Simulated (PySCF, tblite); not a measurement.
# CH5ClF2Ge2: geometry, infrared bands and NMR shifts

What infrared bands and NMR shifts should CH5ClF2Ge2 (`F[CH](F)[Ge@@H]([Cl])[GeH3]`) show?

Computed with tblite 0.8.0 and PySCF 2.14.0, with density-fitted response routines of our own, on a single molecule in the gas phase. Atoms are numbered from 0 throughout.

## 1. Starting geometry

11 atoms, charge 0, multiplicity 1; geometry from: force field or distance geometry start.

Bonds of the start (Å): F0–C1 1.39, C1–F2 1.39, C1–Ge3 1.95, Ge3–Cl4 2.16, Ge3–Ge5 2.39, C1–H6 1.10, Ge3–H7 1.54, Ge5–H8 1.55, Ge5–H9 1.55, Ge5–H10 1.55.

## 2. Optimising the geometry with GFN2-xTB

The job: settings as JSON, then the geometry in Å.

```
{"job": {"kind": "relax", "xc": "GFN2-xTB", "basis": "xTB"}, "charge": 0, "multiplicity": 1}
F     -1.604700     0.186700     1.627900
C     -1.721000    -0.265200     0.320200
F     -1.635800    -1.652900     0.325600
Ge    -0.261100     0.467200    -0.741200
Cl    -0.378300     2.619800    -0.722500
Ge     1.824600    -0.226200     0.207400
H     -2.685000     0.056500    -0.105100
H     -0.363000    -0.059700    -2.182900
H      1.936000     0.296200     1.666000
H      2.987300     0.355300    -0.630500
H      1.906400    -1.775200     0.209200
```

Command:

```
$ OMP_NUM_THREADS=1 python probes_run.py task.json out
```

The driver reads the jobs from task.json and runs them one after another.

Log:

```text
step      E/eV     max force
  0    -615.00678    1.797
  1    -615.11314    1.055
  2    -615.20261    0.986
  3    -615.23380    0.701
  4    -615.24914    0.273
  5    -615.25387    0.208
  6    -615.26258    0.417
  7    -615.27115    0.496
  8    -615.27979    0.344
  9    -615.28433    0.244
 10    -615.28626    0.107
 11    -615.28723    0.114
 12    -615.28809    0.124
 13    -615.28897    0.095
 14    -615.28967    0.076
 15    -615.29003    0.052
 16    -615.29017    0.039
 17    -615.29028    0.039
 18    -615.29044    0.044
 19    -615.29061    0.044
 20    -615.29075    0.033
 21    -615.29083    0.024
 22    -615.29090    0.025
 23    -615.29100    0.035
 24    -615.29112    0.038
 25    -615.29124    0.032
 26    -615.29133    0.029
 27    -615.29140    0.024
 28    -615.29146    0.025
 29    -615.29154    0.023
 30    -615.29163    0.029
 31    -615.29178    0.046
 32    -615.29198    0.056
 33    -615.29223    0.064
 34    -615.29248    0.055
 35    -615.29271    0.038
 36    -615.29291    0.038
 37    -615.29312    0.034
 38    -615.29334    0.039
 39    -615.29359    0.051
 40    -615.29401    0.080
 41    -615.29474    0.115
 42    -615.29596    0.153
 43    -615.29774    0.180
 44    -615.29979    0.166
 45    -615.29437    0.321
 46    -615.30216    0.145
 47    -615.30294    0.095
 48    -615.30490    0.110
 49    -615.30700    0.206
 50    -615.31022    0.206
 51    -615.31430    0.135
 52    -615.31728    0.168
 53    -615.29301    0.902
 54    -615.31854    0.136
 55    -615.31916    0.065
 56    -615.31993    0.057
 57    -615.32065    0.140
 58    -615.32163    0.081
 59    -615.32451    0.058
 60    -615.32576    0.141
 61    -615.32636    0.038
 62    -615.32664    0.039
 63    -615.32693    0.077
 64    -615.32721    0.050
 65    -615.32763    0.043
 66    -615.32807    0.046
 67    -615.32834    0.062
 68    -615.32850    0.052
 69    -615.32867    0.035
 70    -615.32879    0.050
 71    -615.32888    0.035
 72    -615.32898    0.025
 73    -615.32908    0.028
 74    -615.32921    0.031
 75    -615.32934    0.037
 76    -615.32947    0.036
 77    -615.32959    0.025
 78    -615.32968    0.024
 79    -615.32974    0.022
 80    -615.32978    0.021
 81    -615.32986    0.026
 82    -615.32999    0.045
 83    -615.33019    0.056
 84    -615.33038    0.041
 85    -615.33047    0.016
 86    -615.33049    0.014
 87    -615.33051    0.013
 88    -615.33054    0.021
 89    -615.33057    0.023
 90    -615.33060    0.015
 91    -615.33062    0.008
```

The steps of the relaxation: (not every step is listed)

```csv
step,energy from step 0 (eV),largest force (eV/Å)
0,0.0000,1.7974
1,-0.1064,1.0553
2,-0.1958,0.9865
3,-0.2270,0.7008
4,-0.2424,0.2733
5,-0.2471,0.2085
6,-0.2558,0.4170
7,-0.2644,0.4956
8,-0.2730,0.3436
15,-0.2832,0.0521
22,-0.2841,0.0251
29,-0.2848,0.0234
36,-0.2861,0.0382
43,-0.2910,0.1798
50,-0.3034,0.2063
57,-0.3139,0.1399
64,-0.3204,0.0495
71,-0.3221,0.0349
78,-0.3229,0.0240
85,-0.3237,0.0163
86,-0.3237,0.0143
87,-0.3237,0.0129
88,-0.3238,0.0215
89,-0.3238,0.0227
90,-0.3238,0.0149
91,-0.3238,0.0076
```

Close pairs (by a distance rule), those that changed most:

```csv
bond,before (Å),after (Å),change (Å)
C1–Ge3,1.948,2.031,+0.083
Ge5–H8,1.553,1.495,-0.058
Ge5–H10,1.551,1.494,-0.057
Ge5–H9,1.547,1.500,-0.047
Ge3–Cl4,2.156,2.110,-0.046
C1–F2,1.390,1.359,-0.031
Ge3–Ge5,2.394,2.411,+0.017
F0–C1,1.388,1.372,-0.017
```

The final coordinates are the input of the step that follows.

## 3. Vibrational analysis with GFN2-xTB

The job: settings as JSON, then the geometry in Å.

```
{"job": {"kind": "ir", "xc": "GFN2-xTB", "basis": "xTB"}, "charge": 0, "multiplicity": 1}
F     -1.000075    -0.729460     1.431844
C     -1.647360    -0.241817     0.324915
F     -2.267766    -1.304869    -0.251253
Ge    -0.186339     0.432663    -0.913670
Cl    -0.546290     2.499729    -1.139855
Ge     1.812233    -0.131051     0.310625
H     -2.423847     0.447246     0.678202
H     -0.491766    -0.209006    -2.268681
H      1.751081     0.489960     1.669618
H      3.067244     0.359171    -0.347586
H      1.938309    -1.609896     0.479877
```

Log:

```text
mode    cm-1     km/mol
  1      33.0      1.65
  2      53.4      0.34
  3      81.8      1.49
  4      95.5      3.68
  5     102.9      6.72
  6     203.8      0.84
  7     245.4      4.90
  8     260.1     25.36
  9     378.2     68.84
 10     411.3     19.15
 11     422.7     15.69
 12     481.4      5.69
 13     536.3    125.36
 14     581.0    373.14
 15     619.2    170.92
 16     758.4    309.35
 17     836.9    107.17
 18     845.3    135.54
 19     969.5    132.06
 20    1053.4     77.09
 21    1179.9     26.02
 22    1253.3      2.06
 23    1768.6    411.12
 24    1959.7    123.25
 25    2048.7    392.81
 26    2069.0    410.81
 27    2901.1     35.50
```

The strongest bands and the atoms that carry them (share of the mass-weighted mode):

```csv
cm⁻¹,km/mol,atoms
581,373.1,"H7 67 %, C1 14 %"
619,170.9,H7 92 %
758,309.4,"H8 29 %, H10 28 %, H9 27 %, H7 12 %"
845,135.5,"H9 46 %, H8 41 %, H10 12 %"
970,132.1,"C1 62 %, F0 28 %"
1769,411.1,H7 98 %
2049,392.8,"H9 46 %, H8 41 %, H10 11 %"
2069,410.8,"H10 66 %, H8 31 %"
```

## 4. Shielding tensors: PBE0/pcSseg-1

Same as in step 3 but for these lines:

```diff
@@ -1,2 +1,2 @@
-{"job": {"kind": "ir", "xc": "GFN2-xTB", "basis": "xTB"}, "charge": 0, "multiplicity": 1}
+{"job": {"kind": "nmr", "xc": "PBE0", "basis": "pcSseg-1"}, "charge": 0, "multiplicity": 1}
 F     -1.000075    -0.729460     1.431844
```

Method: GIAO PBE0/pcSseg-1 NMR shielding, non-relativistic, gas phase.

Log:

```text
coarse grid: 49288 points
cycle   1  E = -4853.4922004715  dE = -7.803e-01  |g| = 1.347e+00  |ddm| = 3.179e+00
cycle   2  E = -4853.3570090635  dE =  1.352e-01  |g| = 1.567e+00  |ddm| = 1.489e+00
cycle   3  E = -4853.6390185354  dE = -2.820e-01  |g| = 1.987e-01  |ddm| = 1.004e+00
cycle   4  E = -4853.6450263862  dE = -6.008e-03  |g| = 7.247e-02  |ddm| = 1.409e-01
cycle   5  E = -4853.6456050610  dE = -5.787e-04  |g| = 8.528e-03  |ddm| = 3.916e-02
cycle   6  E = -4853.6456199996  dE = -1.494e-05  |g| = 2.507e-03  |ddm| = 1.123e-02
cycle   7  E = -4853.6456216553  dE = -1.656e-06  |g| = 7.459e-04  |ddm| = 3.029e-03
final grid: 99104 points
cycle   8  E = -4853.6455477656  dE =  3.465e-09  |g| = 9.906e-04  |ddm| = 1.405e-03
cycle   9  E = -4853.6455476675  dE =  9.813e-08  |g| = 1.342e-03  |ddm| = 1.435e-03
cycle  10  E = -4853.6455478867  dE = -2.192e-07  |g| = 8.455e-05  |ddm| = 7.923e-04
cycle  11  E = -4853.6455478878  dE = -1.122e-09  |g| = 1.236e-05  |ddm| = 6.274e-05
cycle  12  E = -4853.6455478878  dE = -1.819e-11  |g| = 2.866e-06  |ddm| = 1.044e-05
converged SCF energy = -4853.6455478878

GIAO shielding tensors (ppm)
atom      isotropic    diamagn.    paramagn.     s11        s22        s33       span
  0 F      302.205     476.598    -174.393    188.122    313.233    405.261    217.139
  1 C       53.230     243.312    -190.082     37.151     57.641     64.897     27.746
  2 F      305.223     473.083    -167.860    187.237    306.656    421.777    234.540
  3 Ge    1309.015    2755.028   -1446.013   1183.997   1348.358   1394.691    210.693
  4 Cl    1020.275    1148.306    -128.031    952.456   1011.594   1096.775    144.319
  5 Ge    1659.984    2755.004   -1095.019   1634.344   1655.757   1689.852     55.508
  6 H       25.144      27.991      -2.847     23.501     24.058     27.872      4.371
  7 H       25.691      27.345      -1.654     18.892     21.225     36.955     18.063
  8 H       28.089      28.438      -0.349     21.273     23.291     39.702     18.429
  9 H       28.260      28.064       0.197     21.311     22.661     40.810     19.499
 10 H       28.110      28.477      -0.367     20.999     22.900     40.432     19.433
```

It took 29 s on 1 thread of Arm Neoverse V2, shared host; peak memory 0.77 GiB.

The references, computed at this level on geometries of the same kind, shield at (ppm): 1H TMS 31.72, 13C TMS 186.9, 19F CFCl3 170.9, 73Ge GeMe4 1331, 35Cl HCl 950. Their shielding less the atom's gives the shift. The references are single molecules in the gas phase, so shifts against H2O, NH3, PH3, H3PO4 or CFCl3 are not on the usual liquid scales and can be off by tens of ppm. Atoms listed in one row are averaged.

```csv
atoms,environment,σ (ppm),δ (ppm)
C1,sp3 CH bonded to 2 F and Ge,53.2,133.7
H6,hydrogen on an sp3 CH bonded to 2 F and Ge,25.14,6.57
H7,"hydrogen on a germanium bonded to C, Cl, Ge",25.69,6.03
"H8, H9, H10",hydrogen on a germanium bonded to Ge,28.15,3.56
F0,fluorine of a CF2 group,302.2,-131.3
F2,fluorine of a CF2 group,305.2,-134.3
Ge3,"germanium bonded to C, Cl, Ge, H",1309,22
Ge5,"germanium bonded to Ge, 3 H",1660,-329
Cl4,chlorine bonded to Ge,1020,-70
```

The run also stored atomic charges by several schemes (e):

```csv
atoms,Mulliken,IAO,Hirshfeld,ESP fit
F0,-0.31,-0.31,-0.10,-0.20
C1,0.29,0.21,0.06,0.22
F2,-0.30,-0.30,-0.11,-0.19
Ge3,0.39,0.56,0.28,0.16
Cl4,-0.33,-0.30,-0.16,-0.18
Ge5,0.03,0.22,0.21,0.20
```

Mayer bond orders: F0–C1 0.90, C1–F2 0.91, C1–Ge3 0.83, Ge3–Cl4 0.95, Ge3–Ge5 0.90.

## 5. Results

| quantity | value |
| --- | --- |
| strongest single infrared mode (GFN2-xTB) | 1769 cm⁻¹, 411 km/mol |
| zero-point energy (GFN2-xTB) | 31.7 kcal/mol |
| 13C shifts against TMS (PBE0/pcSseg-1) | 133.7 ppm |
| 1H shifts against TMS (PBE0/pcSseg-1, means over atoms taken as alike) | 6.57, 6.03, 3.56 ppm |
| 19F shifts against CFCl3 (PBE0/pcSseg-1) | -131.3, -134.3 ppm |
| 73Ge shifts against GeMe4 (PBE0/pcSseg-1) | 22, -329 ppm |
| 35Cl shifts against HCl (PBE0/pcSseg-1) | -70 ppm |

Relaxing lowered the energy by 0.324 eV in 91 steps; the close pair that moved most is C1–Ge3, from 1.948 to 2.031 Å. No mode is imaginary among the 27: a minimum at this level. The strongest single mode, at 1769 cm⁻¹, moves mainly H7. GFN2-xTB is a fitted tight-binding method: band positions and strengths are rough. Its intensities can rank the bands wrongly. The most deshielded hydrogen is H6 (hydrogen on an sp3 CH bonded to 2 F and Ge), at 6.57 ppm: its carbon carries F, which withdraws density. At PBE0/pcSseg-1: The widest tensor belongs to F2: span 235 ppm, with a paramagnetic part of -168 ppm. Spin-orbit coupling is left out, which matters for shieldings and couplings at and beside the heavy atoms.
